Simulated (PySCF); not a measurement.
# CdTe: changing the method

What do other methods print for CdTe?

Program: PySCF 2.14.0. Level of theory: each script names its method and basis. These are calculated values, not measurements.

5 further runs of the same task are left out: 5 that didn't finish.

### Step 1. The system as given

CdTe: 2 atoms, charge 0, spin multiplicity 1.

Bond lengths: Cd1–Te2 2.909 Å.

### Step 2. Base script

Contents of input.py:

```python
from pyscf import gto, scf, mp

mol = gto.M(
    atom='Cd 0 0 0; Te 0 0 2.909',
    basis='sbkjc',
    ecp={'Cd': 'sbkjc', 'Te': 'sbkjc'},
    charge=0,
    spin=0,
    verbose=4,
)
mf = scf.RHF(mol)
mf.kernel()
mp.MP2(mf).kernel()
mf.dip_moment()
print('orbital energies (hartree):', mf.mo_energy[..., max(0, mol.nelec[1]-3):mol.nelec[0]+3].round(4))
```

Started as:

```
OMP_NUM_THREADS=1 python input.py
```

Its log is not repeated here.

In short: E(SCF) = -173.768540 Eh, 13 cycles, E(MP2) − E(SCF) = -0.22393 Eh, μ = 3.29 D (of the SCF density).

The bond length is a typed value, not an optimised one.

### Step 3. Geometry optimisation

Variant 1 changes step after the SCF: mp2 → optimize.

Contents of input.py:

```python
from pyscf import gto, scf
from pyscf.geomopt.geometric_solver import optimize

mol = gto.M(
    atom='Cd 0 0 0; Te 0 0 2.909',
    basis='sbkjc',
    ecp={'Cd': 'sbkjc', 'Te': 'sbkjc'},
    charge=0,
    spin=0,
    verbose=4,
)
mf = scf.RHF(mol)
mf.kernel()
mol_eq = optimize(mf, maxsteps=30)
print('optimised geometry (angstrom)')
print(mol_eq.tostring('raw'))
print('orbital energies (hartree):', mf.mo_energy[..., max(0, mol.nelec[1]-3):mol.nelec[0]+3].round(4))
```

Started as:

```
OMP_NUM_THREADS=1 python input.py
```

Log:

```text
[lines on the frontier levels of each cycle are left out]
PySCF version 2.14.0

[INPUT] verbose = 4
[INPUT] num. atoms = 2
[INPUT] num. electrons = 26
[INPUT] charge = 0
[INPUT] spin (= nelec alpha-beta = 2S) = 0
[INPUT] symmetry False subgroup None
[INPUT] Mole.unit = angstrom
[INPUT] Symbol           X                Y                Z      unit          X                Y                Z       unit  Magmom
[INPUT]  1 Cd     0.000000000000   0.000000000000   0.000000000000 AA    0.000000000000   0.000000000000   0.000000000000 Bohr   0.0
[INPUT]  2 Te     0.000000000000   0.000000000000   2.909000000000 AA    0.000000000000   0.000000000000   5.497213296360 Bohr   0.0

nuclear repulsion = 21.8292421142661
number of shells = 15
number of NR pGTOs = 77
number of NR cGTOs = 39
basis = sbkjc
ecp = {'Cd': 'sbkjc', 'Te': 'sbkjc'}

******** <class 'pyscf.scf.hf.RHF'> ********
method = RHF
initial guess = minao
damping factor = 0
level_shift factor = 0
DIIS = <class 'pyscf.scf.diis.CDIIS'>
diis_start_cycle = 1
diis_space = 8
diis_damp = 0
SCF conv_tol = 1e-09
SCF conv_tol_grad = None
SCF max_cycles = 50
direct_scf = True
direct_scf_tol = 1e-13
Set gradient conv threshold to 3.16228e-05
Initial guess from minao.
init E= -145.470728855557
cycle= 1 E= -142.317832631561  delta_E= 3.15  |g|= 7.99  |ddm|= 23.2
cycle= 2 E= -147.753875290625  delta_E= -5.44  |g|= 10.2  |ddm|= 25.2
cycle= 3 E= -165.92240089205  delta_E= -18.2  |g|= 5.45  |ddm|= 8.95

cycle= 4 E= -172.678628178988  delta_E= -6.76  |g|= 2.68  |ddm|= 4.44
cycle= 5 E= -172.770334450793  delta_E= -0.0917  |g|= 1.85  |ddm|= 1.72
cycle= 6 E= -173.613864867197  delta_E= -0.844  |g|= 0.864  |ddm|= 1.97
cycle= 7 E= -173.766897794578  delta_E= -0.153  |g|= 0.0436  |ddm|= 1.39
cycle= 8 E= -173.768472969237  delta_E= -0.00158  |g|= 0.00824  |ddm|= 0.199
cycle= 9 E= -173.768538342836  delta_E= -6.54e-05  |g|= 0.00189  |ddm|= 0.058
cycle= 10 E= -173.768539940795  delta_E= -1.6e-06  |g|= 0.000277  |ddm|= 0.00984
cycle= 11 E= -173.768540038099  delta_E= -9.73e-08  |g|= 6.42e-05  |ddm|= 0.00222
cycle= 12 E= -173.768540042427  delta_E= -4.33e-09  |g|= 8.2e-06  |ddm|= 0.000471
cycle= 13 E= -173.76854004247  delta_E= -4.29e-11  |g|= 1.31e-06  |ddm|= 2.68e-05
Extra cycle  E= -173.768540042471  delta_E= -1.42e-12  |g|= 4.83e-07  |ddm|= 3.95e-06
converged SCF energy = -173.768540042471
Create scanner for <class 'pyscf.grad.rhf.Gradients'>
Create scanner for <class 'pyscf.scf.hf.RHF'>
input.py

Current date and time:

#|     Arguments passed to driver run_optimizer():      |#
logIni                    <dir>
maxiter                   30
----------------------------------------------------------
Custom engine selected.
Bonds will be generated from interatomic distances less than 1.20 times sum of covalent radii
6 internal coordinates being used (instead of 6 Cartesians)
Internal coordinate system (atoms numbered from 1):
Distance 1-2
Translation-X 1-2
Translation-Y 1-2
Translation-Z 1-2
Rotation-A 1-2
Rotation-B 1-2
Rotation-C 1-2
> ===== Optimization Info: ====
> Job type: Energy minimization
> Maximum number of optimization cycles: 30
> Initial / maximum trust radius (Angstrom): 0.100 / 0.300
> Convergence Criteria:
> Will converge when all 5 criteria are reached:
>  |Delta-E| < 1.00e-06
>  RMS-Grad  < 3.00e-04
>  Max-Grad  < 4.50e-04
>  RMS-Disp  < 1.20e-03
>  Max-Disp  < 1.80e-03
> === End Optimization Info ===

Geometry optimization cycle 1
Cartesian coordinates (Angstrom)
 Atom        New coordinates             dX        dY        dZ
  Cd   0.000000   0.000000   0.000000    0.000000  0.000000  0.000000
  Te   0.000000   0.000000   2.909000    0.000000  0.000000  0.000000

WARN: Mole.unit (angstrom) is changed to Bohr

New geometry
   1 Cd     0.000000000000   0.000000000000   0.000000000000 AA    0.000000000000   0.000000000000   0.000000000000 Bohr
   2 Te     0.000000000000   0.000000000000   2.909000000000 AA    0.000000000000   0.000000000000   5.497213296360 Bohr

******** <class 'pyscf.scf.hf.RHF_Scanner'> ********
method = RHF_Scanner
initial guess = minao
damping factor = 0
level_shift factor = 0
DIIS = <class 'pyscf.scf.diis.CDIIS'>
diis_start_cycle = 1
diis_space = 8
diis_damp = 0
SCF conv_tol = 1e-09
SCF conv_tol_grad = None
SCF max_cycles = 50
direct_scf = True
direct_scf_tol = 1e-13
Set gradient conv threshold to 3.16228e-05
init E= -173.768540042471
cycle= 1 E= -173.768540042472  delta_E= -2.56e-13  |g|= 2.03e-07  |ddm|= 1.32e-06
Extra cycle  E= -173.768540042472  delta_E= 5.68e-14  |g|= 9e-08  |ddm|= 5.33e-07
converged SCF energy = -173.768540042472

******** <class 'pyscf.grad.rhf.Gradients_Scanner'> for <class 'pyscf.scf.hf.RHF_Scanner'> ********
unit = Eh/Bohr
--------------- RHF_Scanner gradients ---------------
         x                y                z
0 Cd    -0.0000000000     0.0000000000     0.0459352923
1 Te     0.0000000000    -0.0000000000    -0.0459352923
----------------------------------------------
cycle 1: E = -173.768540042  dE = -173.769  norm(grad) = 0.0649623
Step    0 : Gradient = 4.594e-02/4.594e-02 (rms/max) Energy = -173.7685400425
Hessian Eigenvalues: 4.29997e-02 5.00000e-02 5.00000e-02 ... 5.00000e-02 5.00000e-02 5.00000e-02

Geometry optimization cycle 2
Cartesian coordinates (Angstrom)
 Atom        New coordinates             dX        dY        dZ
  Cd   0.000000  -0.000000  -0.100000    0.000000 -0.000000 -0.100000
  Te  -0.000000   0.000000   3.009000   -0.000000  0.000000  0.100000
New geometry
   1 Cd     0.000000000007  -0.000000000000  -0.100000000003 AA    0.000000000013  -0.000000000001  -0.188972612463 Bohr
   2 Te    -0.000000000007   0.000000000000   3.009000000003 AA   -0.000000000013   0.000000000001   5.686185908822 Bohr

******** <class 'pyscf.scf.hf.RHF_Scanner'> ********
method = RHF_Scanner
initial guess = minao
damping factor = 0
level_shift factor = 0
DIIS = <class 'pyscf.scf.diis.CDIIS'>
diis_start_cycle = 1
diis_space = 8
diis_damp = 0
SCF conv_tol = 1e-09
SCF conv_tol_grad = None
SCF max_cycles = 50
direct_scf = True
direct_scf_tol = 1e-13
Set gradient conv threshold to 3.16228e-05
init E= -173.794665416385
cycle= 1 E= -173.782475943434  delta_E= 0.0122  |g|= 0.018  |ddm|= 0.302
cycle= 2 E= -173.782576626876  delta_E= -0.000101  |g|= 0.0123  |ddm|= 0.0616
cycle= 3 E= -173.782595396515  delta_E= -1.88e-05  |g|= 0.0015  |ddm|= 0.00651
cycle= 4 E= -173.782597289019  delta_E= -1.89e-06  |g|= 0.000494  |ddm|= 0.00484
cycle= 5 E= -173.782597514442  delta_E= -2.25e-07  |g|= 6.5e-05  |ddm|= 0.00195
cycle= 6 E= -173.782597518938  delta_E= -4.5e-09  |g|= 8.8e-06  |ddm|= 0.000416
cycle= 7 E= -173.782597519014  delta_E= -7.61e-11  |g|= 1.16e-06  |ddm|= 6.37e-05
[... 332 lines left out ...]
   2 Te    -0.000000036810   0.000000001914   4.775650131500 AA   -0.000000069561   0.000000003617   9.024670815279 Bohr

******** <class 'pyscf.scf.hf.RHF_Scanner'> ********
method = RHF_Scanner
initial guess = minao
damping factor = 0
level_shift factor = 0
DIIS = <class 'pyscf.scf.diis.CDIIS'>
diis_start_cycle = 1
diis_space = 8
diis_damp = 0
SCF conv_tol = 1e-09
SCF conv_tol_grad = None
SCF max_cycles = 50
direct_scf = True
direct_scf_tol = 1e-13
Set gradient conv threshold to 3.16228e-05
init E= -173.809610840028
cycle= 1 E= -173.809657534893  delta_E= -4.67e-05  |g|= 0.000119  |ddm|= 0.00543
cycle= 2 E= -173.809657548072  delta_E= -1.32e-08  |g|= 3.92e-05  |ddm|= 0.000346
cycle= 3 E= -173.80965755008  delta_E= -2.01e-09  |g|= 9.81e-06  |ddm|= 0.000158
cycle= 4 E= -173.809657550202  delta_E= -1.21e-10  |g|= 1.28e-06  |ddm|= 3.85e-05
Extra cycle  E= -173.809657550203  delta_E= -1.36e-12  |g|= 4.77e-07  |ddm|= 2.52e-06
converged SCF energy = -173.809657550203

******** <class 'pyscf.grad.rhf.Gradients_Scanner'> for <class 'pyscf.scf.hf.RHF_Scanner'> ********
unit = Eh/Bohr
--------------- RHF_Scanner gradients ---------------
         x                y                z
0 Cd    -0.0000000000     0.0000000000     0.0000049771
1 Te     0.0000000000    -0.0000000000    -0.0000049771
----------------------------------------------
cycle 14: E = -173.80965755  dE = -3.22366e-06  norm(grad) = 7.03863e-06
Step   13 : Displace = 1.027e-01/1.027e-01 (rms/max) Trust = 3.000e-01 (=) Grad = 4.977e-06/4.977e-06 (rms/max) E (change) = -173.8096575502 (-3.224e-06) Quality = 1.361
Hessian Eigenvalues: 1.86277e-05 5.00000e-02 5.00000e-02 ... 5.00000e-02 5.00000e-02 5.00000e-02

Geometry optimization cycle 15
Cartesian coordinates (Angstrom)
 Atom        New coordinates             dX        dY        dZ
  Cd   0.000000  -0.000000  -1.937344    0.000000 -0.000000 -0.070694
  Te  -0.000000   0.000000   4.846344   -0.000000  0.000000  0.070694
New geometry
   1 Cd     0.000000038917  -0.000000002024  -1.937344419881 AA    0.000000073542  -0.000000003824  -3.661050362529 Bohr
   2 Te    -0.000000038917   0.000000002024   4.846344419882 AA   -0.000000073542   0.000000003824   9.158263658890 Bohr

******** <class 'pyscf.scf.hf.RHF_Scanner'> ********
method = RHF_Scanner
initial guess = minao
damping factor = 0
level_shift factor = 0
DIIS = <class 'pyscf.scf.diis.CDIIS'>
diis_start_cycle = 1
diis_space = 8
diis_damp = 0
SCF conv_tol = 1e-09
SCF conv_tol_grad = None
SCF max_cycles = 50
direct_scf = True
direct_scf_tol = 1e-13
Set gradient conv threshold to 3.16228e-05
init E= -173.809630503829
cycle= 1 E= -173.809658413996  delta_E= -2.79e-05  |g|= 6.95e-05  |ddm|= 0.00305
cycle= 2 E= -173.809658418659  delta_E= -4.66e-09  |g|= 2.34e-05  |ddm|= 0.000202
cycle= 3 E= -173.809658419379  delta_E= -7.2e-10  |g|= 5.63e-06  |ddm|= 9.54e-05
Extra cycle  E= -173.809658419411  delta_E= -3.2e-11  |g|= 2.54e-06  |ddm|= 1.21e-05
converged SCF energy = -173.809658419411

******** <class 'pyscf.grad.rhf.Gradients_Scanner'> for <class 'pyscf.scf.hf.RHF_Scanner'> ********
unit = Eh/Bohr
--------------- RHF_Scanner gradients ---------------
         x                y                z
0 Cd    -0.0000000000     0.0000000000     0.0000017219
1 Te     0.0000000000    -0.0000000000    -0.0000017219
----------------------------------------------
cycle 15: E = -173.809658419  dE = -8.69207e-07  norm(grad) = 2.43509e-06
Step   14 : Displace = 7.069e-02/7.069e-02 (rms/max) Trust = 3.000e-01 (=) Grad = 1.722e-06/1.722e-06 (rms/max) E (change) = -173.8096584194 (-8.692e-07) Quality = 1.307
Hessian Eigenvalues: 1.21833e-05 5.00000e-02 5.00000e-02 ... 5.00000e-02 5.00000e-02 5.00000e-02

Geometry optimization cycle 16
Cartesian coordinates (Angstrom)
 Atom        New coordinates             dX        dY        dZ
  Cd   0.000000  -0.000000  -1.974739    0.000000 -0.000000 -0.037394
  Te  -0.000000   0.000000   4.883739   -0.000000  0.000000  0.037394
New geometry
   1 Cd     0.000000040047  -0.000000002083  -1.974738794636 AA    0.000000075678  -0.000000003935  -3.731715489417 Bohr
   2 Te    -0.000000040047   0.000000002083   4.883738794637 AA   -0.000000075678   0.000000003935   9.228928785777 Bohr

******** <class 'pyscf.scf.hf.RHF_Scanner'> ********
method = RHF_Scanner
initial guess = minao
damping factor = 0
level_shift factor = 0
DIIS = <class 'pyscf.scf.diis.CDIIS'>
diis_start_cycle = 1
diis_space = 8
diis_damp = 0
SCF conv_tol = 1e-09
SCF conv_tol_grad = None
SCF max_cycles = 50
direct_scf = True
direct_scf_tol = 1e-13
Set gradient conv threshold to 3.16228e-05
init E= -173.809645414237
cycle= 1 E= -173.809658567568  delta_E= -1.32e-05  |g|= 3.43e-05  |ddm|= 0.00143
cycle= 2 E= -173.809658568742  delta_E= -1.17e-09  |g|= 1.18e-05  |ddm|= 0.0001
cycle= 3 E= -173.809658568925  delta_E= -1.83e-10  |g|= 2.78e-06  |ddm|= 4.8e-05
Extra cycle  E= -173.809658568932  delta_E= -7.28e-12  |g|= 1.27e-06  |ddm|= 5.74e-06
converged SCF energy = -173.809658568932

******** <class 'pyscf.grad.rhf.Gradients_Scanner'> for <class 'pyscf.scf.hf.RHF_Scanner'> ********
unit = Eh/Bohr
--------------- RHF_Scanner gradients ---------------
         x                y                z
0 Cd    -0.0000000000     0.0000000000     0.0000004350
1 Te     0.0000000000    -0.0000000000    -0.0000004350
----------------------------------------------
cycle 16: E = -173.809658569  dE = -1.49522e-07  norm(grad) = 6.15147e-07
Step   15 : Displace = 3.739e-02/3.739e-02 (rms/max) Trust = 3.000e-01 (=) Grad = 4.350e-07/4.350e-07 (rms/max) E (change) = -173.8096585689 (-1.495e-07) Quality = 1.229
Eigenvalues below 1.0000e-05 (9.1056e-06) - returning guess
Hessian Eigenvalues: 5.00000e-02 5.00000e-02 5.00000e-02 ... 5.00000e-02 5.00000e-02 1.00000e-01

Geometry optimization cycle 17
Cartesian coordinates (Angstrom)
 Atom        New coordinates             dX        dY        dZ
  Cd   0.000000  -0.000000  -1.974740    0.000000 -0.000000 -0.000001
  Te  -0.000000   0.000000   4.883740   -0.000000  0.000000  0.000001
New geometry
   1 Cd     0.000000040049  -0.000000002083  -1.974739945529 AA    0.000000075682  -0.000000003936  -3.731717664289 Bohr
   2 Te    -0.000000040049   0.000000002083   4.883739945530 AA   -0.000000075682   0.000000003936   9.228930960650 Bohr

******** <class 'pyscf.scf.hf.RHF_Scanner'> ********
method = RHF_Scanner
initial guess = minao
damping factor = 0
level_shift factor = 0
DIIS = <class 'pyscf.scf.diis.CDIIS'>
diis_start_cycle = 1
diis_space = 8
diis_damp = 0
SCF conv_tol = 1e-09
SCF conv_tol_grad = None
SCF max_cycles = 50
direct_scf = True
direct_scf_tol = 1e-13
Set gradient conv threshold to 3.16228e-05
init E= -173.809658568545
cycle= 1 E= -173.809658568936  delta_E= -3.91e-10  |g|= 5.87e-07  |ddm|= 2.52e-06
Extra cycle  E= -173.809658568936  delta_E= -1.99e-13  |g|= 2.75e-07  |ddm|= 1.13e-06
converged SCF energy = -173.809658568936

******** <class 'pyscf.grad.rhf.Gradients_Scanner'> for <class 'pyscf.scf.hf.RHF_Scanner'> ********
unit = Eh/Bohr
--------------- RHF_Scanner gradients ---------------
         x                y                z
0 Cd    -0.0000000000     0.0000000000     0.0000004358
1 Te     0.0000000000    -0.0000000000    -0.0000004358
----------------------------------------------
cycle 17: E = -173.809658569  dE = -4.03588e-12  norm(grad) = 6.16264e-07
Step   16 : Displace = 1.151e-06/1.151e-06 (rms/max) Trust = 3.000e-01 (=) Grad = 4.358e-07/4.358e-07 (rms/max) E (change) = -173.8096585689 (-4.036e-12) Quality = 4.266
Hessian Eigenvalues: 5.00000e-02 5.00000e-02 5.00000e-02 ... 5.00000e-02 5.00000e-02 1.00000e-01
Converged! =D

    #| If this code has benefited your research, please support us by citing: |#
    #| Wang, L.-P.; Song, C.C. (2016) "Geometry optimization made simple with |#
    #| translation and rotation coordinates", J. Chem, Phys. 144, 214108.     |#
    #|                                     |#
optimised geometry (angstrom)
Cd          0.00000004       -0.00000000       -1.97473995
Te         -0.00000004        0.00000000        4.88373995
orbital energies (hartree): [-0.3969 -0.3571 -0.2202 -0.1082  0.0722  0.0753]
```

It took 9.5 s on 1 thread of Arm Neoverse V2, shared host; peak memory 0.14 GiB.

Result: at the starting geometry E(SCF) = -173.768540 Eh (no change), 13 cycles, optimised bond 6.858 Å in 17 steps (a long, weak bond or none); the optimisation lowers the energy by 1.119 eV.

The steps of the relaxation:

```tsv
step	energy from step 1 (hartree)
1	0.000000
2	-0.014057
3	-0.026102
4	-0.034119
5	-0.037767
6	-0.039533
7	-0.040360
8	-0.040755
9	-0.040945
10	-0.041038
11	-0.041084
12	-0.041105
13	-0.041114
14	-0.041118
15	-0.041118
16	-0.041119
17	-0.041119
```

The bond:

```tsv
bond	before (Å)	after (Å)	change (Å)
Cd1–Te2	2.909	6.858	+3.949
```

[end of part 1 of 2]
